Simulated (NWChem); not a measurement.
**Si2NH3Cl2F2 (SMILES F[Si](F)(Cl)N[SiH2]Cl): levels of theory compared**

We compute a comparison of 4 runs (HF/STO-3G, HF/3-21G, B3LYP/6-31G*) of Si2NH3Cl2F2. 

Program for the calculation: NWChem 7.3.0.

## Step 1: The molecule

The species is Si2NH3Cl2F2 (10 atoms), meant as a singlet with charge 0. As SMILES, `F[Si](F)(Cl)N[SiH2]Cl`. The coordinates come from a PBE0-D4/def2-TZVP relaxation. This is one conformer, not always the lowest.

Bond lengths: F1–Si2 1.576 Å, Si2–F3 1.577 Å, Si2–Cl4 2.019 Å, Si2–N5 1.690 Å, N5–Si6 1.725 Å, Si6–Cl7 2.053 Å, N5–H8 1.012 Å, Si6–H9 1.474 Å, Si6–H10 1.478 Å. Some angles: F1–Si2–F3 106.9°, F1–Si2–Cl4 110.2°, F1–Si2–N5 108.0°, F3–Si2–Cl4 106.6°, F3–Si2–N5 112.5°, Cl4–Si2–N5 112.5°, Si2–N5–Si6 128.9°, N5–Si6–Cl7 112.1°, Si2–N5–H8 115.5°, Si6–N5–H8 115.2°.

## Step 2: Energy and gradient at HF/STO-3G (run 1)

Contents of run.py:

```python
from ase import Atoms
from ase.calculators.nwchem import NWChem

mol = Atoms('FSiFClNSiClHHH', positions=[
    [-1.134900, -0.528400, 1.702300],
    [-0.482400, -1.346900, 0.524300],
    [-1.647500, -2.140100, -0.183400],
    [0.794400, -2.728900, 1.257800],
    [0.277300, -0.252200, -0.514600],
    [0.229800, 1.472400, -0.493900],
    [1.700400, 2.270400, 0.695800],
    [0.936300, -0.656700, -1.166800],
    [-1.071100, 1.904400, 0.049100],
    [0.480700, 1.955100, -1.867700],
])

calc = NWChem(
    label='cl2f2h3nsi2',
    theory='scf',
    memory='2200 mb',
    basis='STO-3G',
    basispar='spherical bse',
    scf={'nopen': '0', 'rhf': None, 'thresh': '1e-08', 'maxiter': '80'},
)
mol.calc = calc

forces = mol.get_forces()
e = mol.get_potential_energy()
print(f"E = {e:.6f} eV")
print("forces (eV/A):")
for s, f in zip(mol.symbols, forces):
    print(f"{s:2s} {f[0]:10.5f} {f[1]:10.5f} {f[2]:10.5f}")
print("dipole (e A):", mol.get_dipole_moment().round(4))
```

On the command line:

```bash
export ASE_NWCHEM_COMMAND="nwchem PREFIX.nwi > PREFIX.nwo"
python run.py
```

The log of the run:

```text
E = -47134.396093 eV
forces (eV/A):
F    -0.26590    0.35641    0.57953
Si   -0.55325    1.04459   -0.76933
F    -0.41354   -0.28611   -0.32298
Cl    1.12162   -1.08058    0.58056
N     0.01435    0.40942    0.21772
Si   -1.69528   -0.07574   -1.64468
Cl    0.68278    0.33553    0.59567
H     0.11246    0.01136   -0.13035
H     1.27645   -0.34309   -0.51103
H    -0.27968   -0.37163    1.40485
dipole (e A): [-0.431   0.1573 -0.6724]
```

The calculator wrote cl2f2h3nsi2.nwi:

```
title "cl2f2h3nsi2"

permanent_dir cl2f2h3nsi2

scratch_dir cl2f2h3nsi2

start cl2f2h3nsi2

geometry units angstrom nocenter noautosym noautoz
  F  -1.1349000000000000e+00 -5.2839999999999998e-01 1.7022999999999999e+00
  Si -4.8240000000000000e-01 -1.3469000000000000e+00 5.2429999999999999e-01
  F  -1.6475000000000000e+00 -2.1400999999999999e+00 -1.8340000000000001e-01
  Cl 7.9440000000000000e-01 -2.7288999999999999e+00 1.2578000000000000e+00
  N  2.7729999999999999e-01 -2.5219999999999998e-01 -5.1459999999999995e-01
  Si 2.2980000000000000e-01 1.4723999999999999e+00 -4.9390000000000001e-01
  Cl 1.7003999999999999e+00 2.2704000000000000e+00 6.9579999999999997e-01
  H  9.3630000000000002e-01 -6.5669999999999995e-01 -1.1668000000000001e+00
  H  -1.0710999999999999e+00 1.9044000000000001e+00 4.9099999999999998e-02
  H  4.8070000000000002e-01 1.9551000000000001e+00 -1.8676999999999999e+00
end

memory 2200 mb

basis spherical bse noprint
   * library STO-3G
end

scf
  nopen 0
  rhf
  thresh 1e-08
  maxiter 80
end

task scf gradient
```

cl2f2h3nsi2.nwo:

```text
Northwest Computational Chemistry Package (NWChem) 7.3.0
             --------------------------------------------------------

           Job information
           ---------------

    nwchem branch   = 7.3.0
    use scalapack   = T
    input           = cl2f2h3nsi2.nwi
    prefix          = cl2f2h3nsi2.
    data base       = cl2f2h3nsi2/cl2f2h3nsi2.db
    status          = startup
    nproc           =        1

           Memory information
           ------------------

[... 5 lines left out ...]
    hardfail = no
[... 131 lines left out ...]
 Total energy =   -1731.436675
[... 8 lines left out ...]
         Quadratically convergent ROHF
[... 14 lines left out ...]
       Final RHF  results
[... 4 lines left out ...]
      Two-electron energy =   1321.427726208644
[... 63 lines left out ...]
                       ROHF Final Molecular Orbital Analysis
[... 279 lines left out ...]
                 ----------------------------------------
                 |  Time  |  1-e(secs)   |  2-e(secs)   |
                 ----------------------------------------
                 |  CPU   |       0.01   |       1.91   |
                 ----------------------------------------
                 |  WALL  |       0.01   |       1.91   |
                 ----------------------------------------

 Task  times  cpu:       10.1s     wall:       10.1s
 Total times  cpu:       10.1s     wall:       10.1s
```

Wall time 12 s (1 thread of Intel Xeon Platinum 8259CL at 2.50GHz (Skylake/Cascade Lake), shared host); peak memory 0.099 GiB.

## Step 3: Energy and forces at HF/3-21G (run 2)

Contents of mymol.xyz:

```xyz
10
Cl2F2H3NSi2 gradient
F     -1.134900    -0.528400     1.702300
Si    -0.482400    -1.346900     0.524300
F     -1.647500    -2.140100    -0.183400
Cl     0.794400    -2.728900     1.257800
N      0.277300    -0.252200    -0.514600
Si     0.229800     1.472400    -0.493900
Cl     1.700400     2.270400     0.695800
H      0.936300    -0.656700    -1.166800
H     -1.071100     1.904400     0.049100
H      0.480700     1.955100    -1.867700
```

Contents of run.py:

```python
from ase.io import read
from ase.calculators.nwchem import NWChem

system = read('mymol.xyz')

calc = NWChem(
    label='mymol',
    theory='scf',
    memory='2200 mb',
    basis='3-21G',
    basispar='spherical bse',
    scf={'nopen': '0', 'rhf': None, 'thresh': '1e-08', 'maxiter': '80'},
)
system.calc = calc

forces = system.get_forces()
e = system.get_potential_energy()
print(f"E = {e:.6f} eV")
print("forces (eV/A):")
for s, f in zip(system.symbols, forces):
    print(f"{s:2s} {f[0]:10.5f} {f[1]:10.5f} {f[2]:10.5f}")
print("dipole (e A):", system.get_dipole_moment().round(4))
```

On the command line:

```bash
export ASE_NWCHEM_COMMAND="nwchem PREFIX.nwi > PREFIX.nwo"
python run.py
```

The log of the run:

```text
E = -47439.726261 eV
forces (eV/A):
F    -0.64494    0.79529    1.04963
Si    0.02787    0.94956   -1.02582
F    -1.18050   -0.68715   -0.53494
Cl    1.40094   -1.44779    0.76079
N     0.73276   -0.53350   -0.20543
Si   -1.97522   -0.08325   -1.46877
Cl    1.64545    0.88662    1.36058
H    -0.14614    0.10089   -0.00031
H     0.13905    0.03497   -0.04885
H     0.00072   -0.01563    0.11313
dipole (e A): [-0.0904  0.0998 -0.7212]
```

The calculator wrote mymol.nwi:

```
title "mymol"

permanent_dir mymol

scratch_dir mymol

start mymol

geometry units angstrom nocenter noautosym noautoz
  F  -1.1349000000000000e+00 -5.2839999999999998e-01 1.7022999999999999e+00
  Si -4.8240000000000000e-01 -1.3469000000000000e+00 5.2429999999999999e-01
  F  -1.6475000000000000e+00 -2.1400999999999999e+00 -1.8340000000000001e-01
  Cl 7.9440000000000000e-01 -2.7288999999999999e+00 1.2578000000000000e+00
  N  2.7729999999999999e-01 -2.5219999999999998e-01 -5.1459999999999995e-01
  Si 2.2980000000000000e-01 1.4723999999999999e+00 -4.9390000000000001e-01
  Cl 1.7003999999999999e+00 2.2704000000000000e+00 6.9579999999999997e-01
  H  9.3630000000000002e-01 -6.5669999999999995e-01 -1.1668000000000001e+00
  H  -1.0710999999999999e+00 1.9044000000000001e+00 4.9099999999999998e-02
  H  4.8070000000000002e-01 1.9551000000000001e+00 -1.8676999999999999e+00
end

memory 2200 mb

basis spherical bse noprint
   * library 3-21G
end

scf
  nopen 0
  rhf
  thresh 1e-08
  maxiter 80
end

task scf gradient
```

mymol.nwo:

```text
Northwest Computational Chemistry Package (NWChem) 7.3.0
             --------------------------------------------------------

           Job information
           ---------------

    nwchem branch   = 7.3.0
    use scalapack   = T
    input           = mymol.nwi
    prefix          = mymol.
    data base       = mymol/mymol.db
    status          = startup
    nproc           =        1

           Memory information
           ------------------

[... 5 lines left out ...]
    hardfail = no
[... 131 lines left out ...]
 Total energy =   -1744.482493
[... 8 lines left out ...]
         Quadratically convergent ROHF
[... 14 lines left out ...]
       Final RHF  results
[... 4 lines left out ...]
      Two-electron energy =   1316.192975083872
[... 64 lines left out ...]
                       ROHF Final Molecular Orbital Analysis
[... 320 lines left out ...]
                 ----------------------------------------
                 |  Time  |  1-e(secs)   |  2-e(secs)   |
                 ----------------------------------------
                 |  CPU   |       0.01   |       2.38   |
                 ----------------------------------------
                 |  WALL  |       0.01   |       2.38   |
                 ----------------------------------------

 Task  times  cpu:       12.0s     wall:       12.0s
 Total times  cpu:       12.1s     wall:       12.1s
```

It took 14 s on 1 thread of Intel Xeon Platinum 8259CL at 2.50GHz (Skylake/Cascade Lake), shared host; peak memory 0.1 GiB.

Run 3 isn't shown in full; the table further down has it.

## Step 4: Energy and forces at B3LYP/6-31G(d) (spherical functions) (run 4)

Contents of mymol.nw:

```
start mymol
memory 2200 mb

geometry noautosym nocenter noautoz
   F       -1.134900      -0.528400       1.702300
   Si      -0.482400      -1.346900       0.524300
   F       -1.647500      -2.140100      -0.183400
   Cl       0.794400      -2.728900       1.257800
   N        0.277300      -0.252200      -0.514600
   Si       0.229800       1.472400      -0.493900
   Cl       1.700400       2.270400       0.695800
   H        0.936300      -0.656700      -1.166800
   H       -1.071100       1.904400       0.049100
   H        0.480700       1.955100      -1.867700
end

basis spherical bse
   * library 6-31G*
end

dft
   xc b3lyp
   grid fine
   convergence energy 1e-08
   iterations 100
   mulliken
   print medium
end

task dft gradient
```

On the command line:

```bash
nwchem mymol.nw > mymol.out
```

The log of the run:

```text
[...]
          Wavefunction type:  closed shell.
          No. of atoms     :    10
          No. of electrons :    90
[...]
          Charge           :     0
          Spin multiplicity:     1
[...]
          AO basis - number of functions:   120
[...]
              XC Information
              --------------
                         B3LYP Method XC Potential
                     Hartree-Fock (Exact) Exchange  0.200
                        Slater Exchange Functional  0.800 local
                    Becke 1988 Exchange Functional  0.720 non-local
              Lee-Yang-Parr Correlation Functional  0.810
                  VWN I RPA Correlation Functional  0.190 local
[...]
 d= 0,ls=0.0,diis     1  -1755.7713333583 -2.40D+03  1.31D-02  1.11D+00     8.4
[...]
 d= 0,ls=0.0,diis    10  -1755.8920836596 -4.50D-09  2.39D-07  1.32D-09    65.5
         Total DFT energy =    -1755.892083659640
      One electron energy =    -3721.054684764679
           Coulomb energy =     1444.492710100416
    Exchange-Corr. energy =     -127.722006977893
 Nuclear repulsion energy =      648.391897982515
[...]
  wavefunction    = closed shell
[...]
```

Wall time 87 s (1 thread of Intel Xeon Platinum 8259CL at 2.50GHz (Skylake/Cascade Lake), shared host); peak memory 0.13 GiB.

## Step 5: The series

```
run                               level  Cartesian functions  iteration cap   energy (Eh)  dipole moment (D)  HOMO energy (eV)  LUMO energy (eV)  wall time
  1                           HF/STO-3G                   no             80  -1732.157122               3.91             -9.78              9.04       12 s
  2                            HF/3-21G                   no             80  -1743.377799               3.52            -12.59              3.71       14 s
  3  B3LYP/6-31G* (Cartesian functions)                  yes            100  -1755.906062                  –                 –                 –       89 s
  4  B3LYP/6-31G* (spherical functions)                   no            100  -1755.892084               2.34             -8.50              0.08       87 s
```

## Step 6: Results

| quantity | value |
| --- | --- |
| run 4: total energy | -1755.89208 Eh |
| run 4: dipole moment | 2.34 D |
| run 4: HOMO energy | -8.50 eV |
| run 4: LUMO energy | 0.08 eV |
| run 4: HOMO–LUMO gap | 8.58 eV |
| run 4: largest force on an atom | 0.835 eV/Å |

Over runs 1, 2, 4 the dipole moment (its size) runs from 2.34 D (B3LYP/6-31G*) to 3.91 D (HF/STO-3G). The two ends differ in method and basis. Over runs 1, 2, 4 the HOMO–LUMO gap runs from 8.58 eV (B3LYP/6-31G*) to 18.82 eV (HF/STO-3G). In run 1 the basis is minimal, so the values are rough. All runs together took 3.4 min, the longest 89 s.
